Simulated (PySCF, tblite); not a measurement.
# AsFH6Si, a complex of two parts: infrared bands, interaction energy, NMR shifts, core binding energies and electronic excitations

What infrared bands, interaction energy, NMR shifts, core binding energies and electronic excitations should one expect for `F[SiH3]` with `[AsH3]`?

Computed with tblite 0.8.0 and PySCF 2.14.0; each step states its level. No surroundings beyond the atoms listed, unless a continuum is named. Atoms count from 0, parts from 1.

### 1 The system as given

9 atoms, charge 0, multiplicity 1; geometry: rigid parts in contact. Parts: 1 = atoms 0–4, `F[SiH3]`, charge 0; 2 = atoms 5–8, `[AsH3]`, charge 0.

### 2 Docking the parts with GFN2-xTB

Job settings and geometry (Å):

```
{"job": {"kind": "dock", "xc": "GFN2-xTB", "basis": "xTB"}, "charge": 0, "multiplicity": 1, "parts": [{"atoms": "0-4", "charge": 0, "multiplicity": 1}, {"atoms": "5-8", "charge": 0, "multiplicity": 1}]}
Si    -0.040878     0.018457    -0.082179
F      0.657156    -0.300323     1.328424
H     -0.914614     1.152334     0.174305
H      1.055641     0.326242    -0.986289
H     -0.757304    -1.196709    -0.434261
As     3.847214    -1.686390     0.068832
H      4.282710    -0.305078    -0.304954
H      2.756487    -1.095207     0.904707
H      4.758269    -1.631554     1.254094
```

With the program's defaults for keys left out, this is: GFN2-xTB search for minima from random contacts, gas phase.

The run is started by

```console
> OMP_NUM_THREADS=1 python cluster_run.py task.json out
```

The driver reads the jobs from task.json and runs them one after another.

What it wrote:

```text
step      E/eV     max force
  0    -324.93094    0.328
  1    -324.93333    0.216
  2    -324.93546    0.127
  3    -324.93606    0.124
  4    -324.94016    0.104
  5    -324.94088    0.090
  6    -324.94151    0.097
  7    -324.94236    0.102
  8    -324.94392    0.163
  9    -324.94619    0.197
 10    -324.94872    0.166
 11    -324.95038    0.096
 12    -324.95130    0.081
 13    -324.95219    0.085
 14    -324.95332    0.107
 15    -324.95474    0.119
 16    -324.95626    0.117
 17    -324.95753    0.103
 18    -324.95840    0.087
 19    -324.95902    0.087
 20    -324.95950    0.059
 21    -324.95986    0.059
 22    -324.96014    0.056
 23    -324.96044    0.048
 24    -324.96076    0.056
 25    -324.96099    0.054
 26    -324.96115    0.046
 27    -324.96136    0.045
 28    -324.96171    0.065
 29    -324.96241    0.116
 30    -324.96380    0.196
 31    -324.96606    0.302
 32    -324.96928    0.358
 33    -324.97493    0.372
 34    -324.97933    0.200
 35    -324.98093    0.390
 36    -324.98495    0.122
 37    -324.98666    0.089
 38    -324.98798    0.160
 39    -324.98915    0.085
 40    -324.98999    0.072
 41    -324.99136    0.068
 42    -324.99188    0.057
 43    -324.99224    0.064
 44    -324.99258    0.046
 45    -324.99289    0.043
 46    -324.99309    0.040
 47    -324.99324    0.034
 48    -324.99340    0.042
 49    -324.99372    0.061
 50    -324.99423    0.088
 51    -324.99498    0.114
 52    -324.99614    0.136
 53    -324.99814    0.150
 54    -325.00128    0.131
 55    -325.00255    0.286
 56    -325.00324    0.391
 57    -325.00689    0.143
 58    -325.00641    0.205
 59    -325.00998    0.102
 60    -325.01120    0.098
 61    -325.01300    0.117
 62    -325.01645    0.097
 63    -325.01937    0.121
 64    -325.02126    0.121
 65    -325.02303    0.135
 66    -325.02464    0.078
 67    -325.02533    0.058
 68    -325.02629    0.063
 69    -325.02677    0.058
 70    -325.02755    0.071
 71    -325.02826    0.071
 72    -325.02913    0.066
 73    -325.02990    0.073
 74    -325.03059    0.090
 75    -325.03143    0.106
 76    -325.03265    0.135
 77    -325.03467    0.126
 78    -325.03696    0.166
 79    -325.04083    0.128
 80    -325.04277    0.104
 81    -325.04464    0.096
 82    -325.04503    0.090
 83    -325.04600    0.097
 84    -325.04645    0.042
 85    -325.04661    0.033
 86    -325.04676    0.038
 87    -325.04691    0.035
 88    -325.04719    0.044
 89    -325.04739    0.039
 90    -325.04754    0.029
 91    -325.04763    0.023
 92    -325.04769    0.020
 93    -325.04776    0.021
 94    -325.04788    0.041
 95    -325.04808    0.058
 96    -325.04841    0.064
 97    -325.04888    0.054
 98    -325.04960    0.054
 99    -325.04888    0.204
100    -325.05091    0.077
101    -325.05179    0.074
102    -325.05235    0.213
103    -325.05407    0.070
104    -325.05525    0.049
105    -325.05425    0.283
106    -325.05693    0.052
107    -325.05769    0.052
108    -325.05496    0.283
109    -325.05897    0.049
110    -325.05939    0.032
111    -325.05982    0.066
112    -325.06000    0.047
113    -325.06029    0.030
114    -325.06034    0.017
115    -325.06037    0.009

distinct minima (kcal/mol above the lowest): 0.00 0.29 3.40
binding energy -4.517 kcal/mol
```

Step by step:

| step | energy from step 0 (eV) | largest force (eV/Å) |
| --- | --- | --- |
| 0 | 0.0000 | 0.3286 |
| 4 | -0.0092 | 0.1042 |
| 8 | -0.0130 | 0.1636 |
| 12 | -0.0204 | 0.0805 |
| 16 | -0.0253 | 0.1172 |
| 20 | -0.0286 | 0.0595 |
| 24 | -0.0298 | 0.0556 |
| 28 | -0.0308 | 0.0658 |
| 32 | -0.0383 | 0.3578 |
| 36 | -0.0540 | 0.1228 |
| 40 | -0.0590 | 0.0721 |
| 44 | -0.0616 | 0.0460 |
| 48 | -0.0625 | 0.0419 |
| 52 | -0.0652 | 0.1363 |
| 56 | -0.0723 | 0.3908 |
| 60 | -0.0803 | 0.0981 |
| 64 | -0.0903 | 0.1213 |
| 68 | -0.0953 | 0.0621 |
| 72 | -0.0982 | 0.0658 |
| 76 | -0.1017 | 0.1344 |
| 80 | -0.1118 | 0.1033 |
| 84 | -0.1155 | 0.0419 |
| 88 | -0.1162 | 0.0442 |
| 92 | -0.1167 | 0.0200 |
| 96 | -0.1175 | 0.0645 |
| 100 | -0.1200 | 0.0778 |
| 104 | -0.1243 | 0.0492 |
| 108 | -0.1240 | 0.2825 |
| 112 | -0.1291 | 0.0475 |
| 115 | -0.1294 | 0.0093 |

Distances of close pairs at the start and the end, largest changes first:

```
  bond  before (Å)  after (Å)  change (Å)
Si0–F1       1.606      1.615      +0.009
As5–H8       1.496      1.502      +0.006
As5–H7       1.496      1.492      -0.004
As5–H6       1.496      1.493      -0.003
Si0–H2       1.454      1.455      +0.001
Si0–H3       1.454      1.455      +0.000
Si0–H4       1.454      1.454      -0.000
```

Contacts between the parts in the structure taken on (a selection, picked against the atoms' radii; other short pairs can be missing):

```csv
atoms,distance (Å),kind (by distance and angle),angle (°)
As5···F1,2.90,pnictogen bond,162
```

Minima and a leading contact of each: 0.00 kcal/mol, As5···F1 2.90 Å (pnictogen bond); 0.29 kcal/mol, As5···F1 2.92 Å (pnictogen bond); 3.40 kcal/mol, H2···H8 2.68 Å (beyond van der Waals contact).

### 3 Harmonic vibrations: GFN2-xTB

Job settings and geometry (Å):

```
{"job": {"kind": "ir", "xc": "GFN2-xTB", "basis": "xTB"}, "charge": 0, "multiplicity": 1, "parts": [{"atoms": "0-4", "charge": 0, "multiplicity": 1}, {"atoms": "5-8", "charge": 0, "multiplicity": 1}]}
Si    -0.268610     0.111903    -0.352336
F      1.175771    -0.470673     0.074968
H     -0.696262     0.900489     0.792953
H     -0.007921     0.904555    -1.543774
H     -1.082228    -1.068525    -0.594099
As     3.715718    -1.740071     0.684516
H      4.165084    -0.566289    -0.120654
H      3.508335    -0.837087     1.853973
H      5.134792    -1.952532     1.127132
```

With the program's defaults for keys left out, this is: GFN2-xTB harmonic vibrations, gas phase.

What it wrote:

```text
mode    cm-1     km/mol
  1     -17.5      0.71
  2      30.0      3.17
  3      30.5      3.24
  4      94.4      2.16
  5     150.8      0.30
  6     162.2      0.54
  7     567.0     64.83
  8     568.5     66.04
  9     768.1    205.22
 10     770.6    208.14
 11     784.0    256.25
 12     791.4    302.13
 13    1004.8    257.72
 14    1034.2    101.64
 15    1036.2    103.30
 16    1934.4    834.48
 17    1983.7    836.87
 18    1996.2    464.91
 19    2338.1    335.40
 20    2342.9    324.47
 21    2357.9     51.40
```

The strongest bands and the atoms that carry them:

| cm⁻¹ | km/mol | atoms |
| --- | --- | --- |
| 791 | 302.1 | F1 61 %, Si0 39 % |
| 1934 | 834.5 | H8 98 % |
| 1984 | 836.9 | H6 68 %, H7 31 % |
| 1996 | 464.9 | H7 67 %, H6 30 % |
| 2338 | 335.4 | H2 59 %, H3 36 % |
| 2343 | 324.5 | H4 43 %, H3 36 %, H2 17 % |

Strongest bands of the parts alone (cm⁻¹, km/mol): part 1: 832 (279), 2342 (372), 2344 (371); part 2: 1966 (870), 1967 (869), 1978 (337). Tight-binding stretches of bonds to Ge, As and heavier atoms can be hundreds of cm⁻¹ off.

On forming the cluster at 298.15 K and 1 atm (harmonic, kcal/mol): zero-point energy +0.58, all enthalpy terms beyond the electronic energy +0.58, −TΔS +7.59. 1 imaginary mode is left out of these sums, so they are rough.

### 4 Optimising the geometry at PBE0-D3(BJ)/def2-SVPD

Job settings and geometry (Å):

```
{"job": {"xc": "PBE0", "basis": "def2-SVPD", "d3": "d3bj", "grid": 2, "kind": "geom"}, "charge": 0, "multiplicity": 1, "parts": [{"atoms": "0-4", "charge": 0, "multiplicity": 1}, {"atoms": "5-8", "charge": 0, "multiplicity": 1}]}
Si    -0.268610     0.111903    -0.352336
F      1.175771    -0.470673     0.074968
H     -0.696262     0.900489     0.792953
H     -0.007921     0.904555    -1.543774
H     -1.082228    -1.068525    -0.594099
As     3.715718    -1.740071     0.684516
H      4.165084    -0.566289    -0.120654
H      3.508335    -0.837087     1.853973
H      5.134792    -1.952532     1.127132
```

What it wrote:

```text
step   0  E = -2627.90383817  max force = 0.018498
step   1  E = -2627.90880942  max force = 0.004974
step   2  E = -2627.90910833  max force = 0.000600
step   3  E = -2627.90920030  max force = 0.000995
step   4  E = -2627.90930560  max force = 0.001198
step   5  E = -2627.90933697  max force = 0.000435
step   6  E = -2627.90934331  max force = 0.000108
optimisation converged
```

Run time: 73 s. Hardware: 1 thread of Arm Neoverse N1, shared host; peak memory 0.6 GiB.

The steps of the relaxation:

| step | energy from step 0 (eV) | largest force component (eV/Å) |
| --- | --- | --- |
| 0 | 0.0000 | 0.9512 |
| 1 | -0.1353 | 0.2558 |
| 2 | -0.1434 | 0.0309 |
| 3 | -0.1459 | 0.0512 |
| 4 | -0.1488 | 0.0616 |
| 5 | -0.1496 | 0.0224 |
| 6 | -0.1498 | 0.0056 |

Close pairs (by a distance rule), those that changed most:

| bond | before (Å) | after (Å) | change (Å) |
| --- | --- | --- | --- |
| Si0–H4 | 1.454 | 1.487 | +0.033 |
| Si0–H3 | 1.455 | 1.487 | +0.033 |
| Si0–H2 | 1.455 | 1.487 | +0.032 |
| As5–H7 | 1.492 | 1.523 | +0.031 |
| As5–H6 | 1.493 | 1.523 | +0.030 |
| Si0–F1 | 1.615 | 1.642 | +0.027 |
| As5–H8 | 1.502 | 1.527 | +0.025 |

The final coordinates are the input of the step that follows.

```csv
at the end point,value
point group (found at 0.08 Å tolerance),C1
"rotational constants (GHz, main isotopes)","45.200, 0.832, 0.831"
dipole moment (D),1.91
```

Contacts at the end point (a selection, picked against the atoms' radii; other short pairs can be missing):

| atoms | distance (Å) | kind (by distance and angle) | angle (°) |
| --- | --- | --- | --- |
| F1···As5 | 3.27 | at van der Waals distance | – |

Against the parts relaxed at this level the binding energy is -1.50 kcal/mol, without counterpoise.

### 5 Interaction energy: PBE0-D3(BJ)/def2-TZVPD

Job settings and geometry (Å):

```
{"job": {"kind": "inter", "xc": "PBE0", "basis": "def2-TZVPD", "disp": "d3bj", "pairs": false}, "charge": 0, "multiplicity": 1, "parts": [{"atoms": "0-4", "charge": 0, "multiplicity": 1}, {"atoms": "5-8", "charge": 0, "multiplicity": 1}]}
Si    -0.362469     0.216900    -0.356766
F      1.115934    -0.316778     0.120001
H     -0.917972     1.042408     0.748214
H     -0.173037     1.025393    -1.590395
H     -1.210007    -0.976236    -0.618633
As     3.920524    -1.898033     0.718915
H      4.215428    -0.703770    -0.178985
H      3.547418    -0.999678     1.890295
H      5.375204    -1.985445     1.175027
```

Level: PBE0-D3(BJ)/def2-TZVPD interaction energy, counterpoise and uncorrected, gas phase.

What it wrote:

```text
part 1, own basis, geometry of the cluster
coarse grid: 4576 points
cycle   1  E = -390.9704171377  dE = -1.239e-01  |g| = 5.338e-01  |ddm| = 1.509e+00
cycle   2  E = -390.8858216221  dE =  8.460e-02  |g| = 9.280e-01  |ddm| = 6.662e-01
cycle   3  E = -391.0157711465  dE = -1.299e-01  |g| = 2.715e-02  |ddm| = 4.199e-01
cycle   4  E = -391.0158677941  dE = -9.665e-05  |g| = 9.809e-03  |ddm| = 2.680e-02
cycle   5  E = -391.0158815671  dE = -1.377e-05  |g| = 6.566e-04  |ddm| = 8.759e-03
cycle   6  E = -391.0158816884  dE = -1.212e-07  |g| = 1.563e-04  |ddm| = 1.056e-03
final grid: 39648 points
cycle   7  E = -391.0182687665  dE = -1.335e-05  |g| = 2.193e-03  |ddm| = 1.092e-02
cycle   8  E = -391.0182680457  dE =  7.208e-07  |g| = 3.121e-03  |ddm| = 2.244e-03
cycle   9  E = -391.0182694070  dE = -1.361e-06  |g| = 2.411e-04  |ddm| = 1.372e-03
cycle  10  E = -391.0182694147  dE = -7.645e-09  |g| = 3.885e-05  |ddm| = 1.725e-04
cycle  11  E = -391.0182694149  dE = -2.301e-10  |g| = 4.481e-06  |ddm| = 3.381e-05
converged SCF energy = -391.0182694149

part 2, own basis, geometry of the cluster
coarse grid: 14752 points
cycle   1  E = -2237.3772481103  dE = -8.869e-01  |g| = 3.467e-01  |ddm| = 1.491e+00
cycle   2  E = -2237.3804633079  dE = -3.215e-03  |g| = 2.903e-01  |ddm| = 2.999e-01
cycle   3  E = -2237.3853976728  dE = -4.934e-03  |g| = 1.741e-02  |ddm| = 1.368e-01
cycle   4  E = -2237.3854623431  dE = -6.467e-05  |g| = 5.203e-03  |ddm| = 2.523e-02
cycle   5  E = -2237.3854696274  dE = -7.284e-06  |g| = 9.557e-04  |ddm| = 6.002e-03
final grid: 29192 points
cycle   6  E = -2237.3854975849  dE = -1.508e-07  |g| = 6.854e-04  |ddm| = 1.565e-03
cycle   7  E = -2237.3854976444  dE = -5.952e-08  |g| = 5.791e-04  |ddm| = 1.151e-03
cycle   8  E = -2237.3854977573  dE = -1.129e-07  |g| = 1.071e-04  |ddm| = 5.662e-04
cycle   9  E = -2237.3854977584  dE = -1.068e-09  |g| = 5.561e-06  |ddm| = 6.086e-05
cycle  10  E = -2237.3854977584  dE = -2.137e-11  |g| = 8.184e-07  |ddm| = 9.315e-06
converged SCF energy = -2237.3854977584

part 1, own basis, relaxed alone
coarse grid: 4576 points
cycle   1  E = -390.9707722126  dE = -1.239e-01  |g| = 5.336e-01  |ddm| = 1.511e+00
cycle   2  E = -390.8864081956  dE =  8.436e-02  |g| = 9.271e-01  |ddm| = 6.656e-01
cycle   3  E = -391.0160622247  dE = -1.297e-01  |g| = 2.716e-02  |ddm| = 4.196e-01
cycle   4  E = -391.0161590646  dE = -9.684e-05  |g| = 9.806e-03  |ddm| = 2.679e-02
cycle   5  E = -391.0161728419  dE = -1.378e-05  |g| = 6.603e-04  |ddm| = 8.762e-03
cycle   6  E = -391.0161729643  dE = -1.223e-07  |g| = 1.567e-04  |ddm| = 1.059e-03
final grid: 39648 points
cycle   7  E = -391.0182986936  dE = -1.245e-05  |g| = 2.416e-03  |ddm| = 8.786e-03
cycle   8  E = -391.0182978068  dE =  8.868e-07  |g| = 3.432e-03  |ddm| = 2.369e-03
cycle   9  E = -391.0182994455  dE = -1.639e-06  |g| = 2.561e-04  |ddm| = 1.495e-03
cycle  10  E = -391.0182994542  dE = -8.715e-09  |g| = 3.546e-05  |ddm| = 1.681e-04
cycle  11  E = -391.0182994544  dE = -1.720e-10  |g| = 6.077e-06  |ddm| = 2.974e-05
converged SCF energy = -391.0182994544

part 2, own basis, relaxed alone
coarse grid: 14752 points
cycle   1  E = -2237.3772623381  dE = -8.870e-01  |g| = 3.466e-01  |ddm| = 1.490e+00
cycle   2  E = -2237.3804658962  dE = -3.204e-03  |g| = 2.903e-01  |ddm| = 2.996e-01
cycle   3  E = -2237.3853983826  dE = -4.932e-03  |g| = 1.742e-02  |ddm| = 1.367e-01
cycle   4  E = -2237.3854630802  dE = -6.470e-05  |g| = 5.199e-03  |ddm| = 2.523e-02
cycle   5  E = -2237.3854703608  dE = -7.281e-06  |g| = 9.615e-04  |ddm| = 6.008e-03
final grid: 29192 points
cycle   6  E = -2237.3855018697  dE = -1.528e-07  |g| = 6.943e-04  |ddm| = 1.590e-03
cycle   7  E = -2237.3855019299  dE = -6.014e-08  |g| = 5.899e-04  |ddm| = 1.176e-03
cycle   8  E = -2237.3855020467  dE = -1.168e-07  |g| = 1.088e-04  |ddm| = 5.763e-04
cycle   9  E = -2237.3855020478  dE = -1.095e-09  |g| = 5.618e-06  |ddm| = 6.173e-05
cycle  10  E = -2237.3855020478  dE = -6.821e-12  |g| = 8.399e-07  |ddm| = 9.593e-06
converged SCF energy = -2237.3855020478

cluster
final grid: 68840 points
cycle   1  E = -2628.4045126764  dE = -5.731e-04  |g| = 1.401e-02  |ddm| = 3.194e-01
cycle   2  E = -2628.4045128212  dE = -1.448e-07  |g| = 1.612e-02  |ddm| = 3.277e-02
cycle   3  E = -2628.4045728667  dE = -6.005e-05  |g| = 3.062e-03  |ddm| = 1.156e-02
cycle   4  E = -2628.4045744645  dE = -1.598e-06  |g| = 4.020e-04  |ddm| = 1.873e-03
cycle   5  E = -2628.4045744892  dE = -2.473e-08  |g| = 1.643e-04  |ddm| = 5.092e-04
cycle   6  E = -2628.4045744919  dE = -2.675e-09  |g| = 2.889e-05  |ddm| = 1.391e-04
cycle   7  E = -2628.4045744920  dE = -1.151e-10  |g| = 3.587e-06  |ddm| = 2.692e-05
converged SCF energy = -2628.4045744920

part 1 in the basis of the cluster
final grid: 68840 points
cycle   1  E = -391.0183206086  dE = -4.951e-05  |g| = 2.944e-04  |ddm| = 1.933e-01
cycle   2  E = -391.0183206429  dE = -3.433e-08  |g| = 8.582e-05  |ddm| = 6.075e-03
cycle   3  E = -391.0183206425  dE =  4.762e-10  |g| = 1.035e-04  |ddm| = 2.564e-04
cycle   4  E = -391.0183206440  dE = -1.511e-09  |g| = 8.356e-06  |ddm| = 5.133e-05
cycle   5  E = -391.0183206440  dE = -5.002e-12  |g| = 4.109e-07  |ddm| = 6.318e-06
converged SCF energy = -391.0183206440

part 2 in the basis of the cluster
final grid: 68840 points
cycle   1  E = -2237.3856194901  dE = -1.236e-04  |g| = 8.271e-04  |ddm| = 2.014e-01
cycle   2  E = -2237.3856199412  dE = -4.511e-07  |g| = 2.547e-04  |ddm| = 1.312e-02
cycle   3  E = -2237.3856199467  dE = -5.529e-09  |g| = 2.190e-04  |ddm| = 1.012e-03
cycle   4  E = -2237.3856199517  dE = -4.966e-09  |g| = 9.383e-06  |ddm| = 2.282e-04
cycle   5  E = -2237.3856199517  dE = -2.819e-11  |g| = 2.919e-06  |ddm| = 1.559e-05
converged SCF energy = -2237.3856199517

Interaction energy (kcal/mol)
  counterpoise       -1.049
  uncorrected        -1.158
  dispersion part    -0.651
  deformation         0.022
  binding            -1.027

Decomposition of the uncorrected value (kcal/mol)
  electrostatic      -1.003
  Pauli               0.895
  orbital            -0.398
  dispersion         -0.651

Charge of each part in the cluster: 0.005 -0.005
```

Wall time 37 s (1 thread of Arm Neoverse N1, shared host); peak memory 0.61 GiB.

Contacts at this geometry (a selection, picked against the atoms' radii; other short pairs can be missing):

```csv
atoms,distance (Å),kind (by distance and angle),angle (°)
F1···As5,3.27,at van der Waals distance,–
```

The decomposition goes in steps from the parts' own densities: electrostatics between them unchanged, then the rise on making their orbitals orthogonal (called Pauli here; it holds the exchange-correlation between the parts too, so it can be small or negative at long range), then orbital relaxation, then the dispersion term. Charges of the parts share the cluster's density out in proportion to the parts' own densities.

The SCF energies in the log hold no dispersion term; the tabulated energies do.

The parts:

```
part   SMILES  deformation (kcal/mol)  HOMO alone (eV)  charge in the cluster (e)
   1  F[SiH3]                    0.02            -9.85                      0.005
   2   [AsH3]                    0.00            -7.83                     -0.005
```

0.03 electrons are displaced on forming the cluster; the change lies nearest to As5 28 %; H8 19 %; H6, H7 about 14 % each; F1 13 %.

(Continued in part 2 of 3.)
